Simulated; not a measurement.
# Be2Pd: one candidate structure

Aim: relax Be2Pd from this start, fluorite type (Fm-3m, No. 225), and see where it ends.

Program: an electronic-structure code. Level of theory: DFT r2SCAN, scalar-relativistic, plane waves, PAW. These are calculated values, not measurements.

## Step 1: The starting structure

Symmetry: Fm-3m, No. 225, cubic system. Conventional cell: a = 4.865 Å, b = 4.865 Å, c = 4.865 Å, α = 90.00°, β = 90.00°, γ = 90.00°. Be (site symmetry -43m) is surrounded by 4 Pd at 2.11 Å. Pd (site symmetry m-3m) has 8 Be at 2.11 Å as nearest neighbours.

As a file:

```cif
data_structure
_symmetry_space_group_name_H-M 'P 1'
_symmetry_Int_Tables_number 1
_cell_length_a 3.4404
_cell_length_b 3.4404
_cell_length_c 3.4404
_cell_angle_alpha 60.000
_cell_angle_beta 60.000
_cell_angle_gamma 60.000
_cell_volume 28.79
loop_
_atom_site_label
_atom_site_type_symbol
_atom_site_fract_x
_atom_site_fract_y
_atom_site_fract_z
_atom_site_occupancy
Be1 Be 0.25000 0.25000 0.25000 1
Be2 Be 0.75000 0.75000 0.75000 1
Pd1 Pd 0.00000 0.00000 0.00000 1
```

## Step 2: Probe: one point at the start

The input, input.yaml:

```yaml
crystal:
  lattice:
    - [0.0, 2.4327105857, 2.4327105857]
    - [2.4327105857, 0.0, 2.4327105857]
    - [2.4327105857, 2.4327105857, 0.0]
  atoms:
    - { symbol: Be, position: [0.25, 0.25, 0.25] }
    - { symbol: Be, position: [0.75, 0.75, 0.75] }
    - { symbol: Pd, position: [0.0, 0.0, 0.0] }
basis:
  ecutwfc: 500
kpoints:
  mp_grid: { grid: [6, 6, 6] }
hamiltonian:
  xc: r2scan
scf:
  occupations: { method: gaussian, width: 0.1 }
  lower_state_search: "off"
output:
  forces: true
  stress: true
  eigenvalues: true
```

Command:

```sh
dft run input.yaml --threads 1 --pin off --max-ram 2560MiB --backend cpu --events-out ev --progress --plain --runs-dir out
```

Output, cut to the lines that bear on the results:

```text
Warning: RAYON_NUM_THREADS=1 ignored (pool sized by the plan → 1); use --threads N
[...]
Pseudopotentials: kind: paw
Pseudopotential: Be, paw, valence charge 2, recommended cutoff 500 eV (meta_gga), Be.paw
Pseudopotential: Pd, paw, valence charge 18, recommended cutoff 500 eV (meta_gga), Pd.paw
Functional definition: r2SCAN
[...]
Crystal: 3 atoms, lattice volume = 28.794 Å³
Basis set: ecut = 500 eV, 725 PW (Γ), exchange–correlation on 108×108×108 points (64 copies of the dense FFT grid, shifted against one another)
Bands: 15, of which v1, the nominal top of the filled ones, is band 11 counted from 1 (10 counted from 0)
Symmetry: 48 space group operations
[...]
SCF converged after 7 iterations
Free energy (F): -7171.100081 eV
[...]
E sigma→0 (E₀):  -7171.096404 eV
Entropy (-TS):   -0.007353 eV (-2.451 meV/atom)
Fermi energy:    15.389491 eV
[...]
--- Forces (eV/Å), atoms counted from 1 ---
  atom   1  Be     0.00000000    -0.00000000    -0.00000000
  atom   2  Be    -0.00000000    -0.00000000     0.00000000
  atom   3  Pd    -0.00000000     0.00000000    -0.00000000
[...]
--- Stress (GPa, compression-positive) ---
       53.720230      -0.000000       0.000000
       -0.000000      53.720230       0.000000
        0.000000       0.000000      53.720230
  P = ⅓ Tr σ = 53.7202 GPa (537.202 kbar)
--- Band table (eV; the first three rows and the last of 16) ---
  k-point 0: bands = ["-73.4871", "-38.4167", "-38.4167", "-38.4167", "4.5415", "8.2402", "8.2402", "8.2402", "10.5147", "10.5147", "23.9903", "23.9903", "23.9903", "24.4204", "24.4204"]
[...]
```

Run time: 2.3 s. Hardware: 1 thread of Arm Neoverse V1, shared host; peak memory 0.34 GiB.

Read-out: pressure 53.7 GPa, largest force 0.00 eV/Å, gap on this mesh none (metal). With stress or forces this large, a rough relaxation on a coarse mesh goes ahead of the careful one.

(Continued in part 2 of 3.)
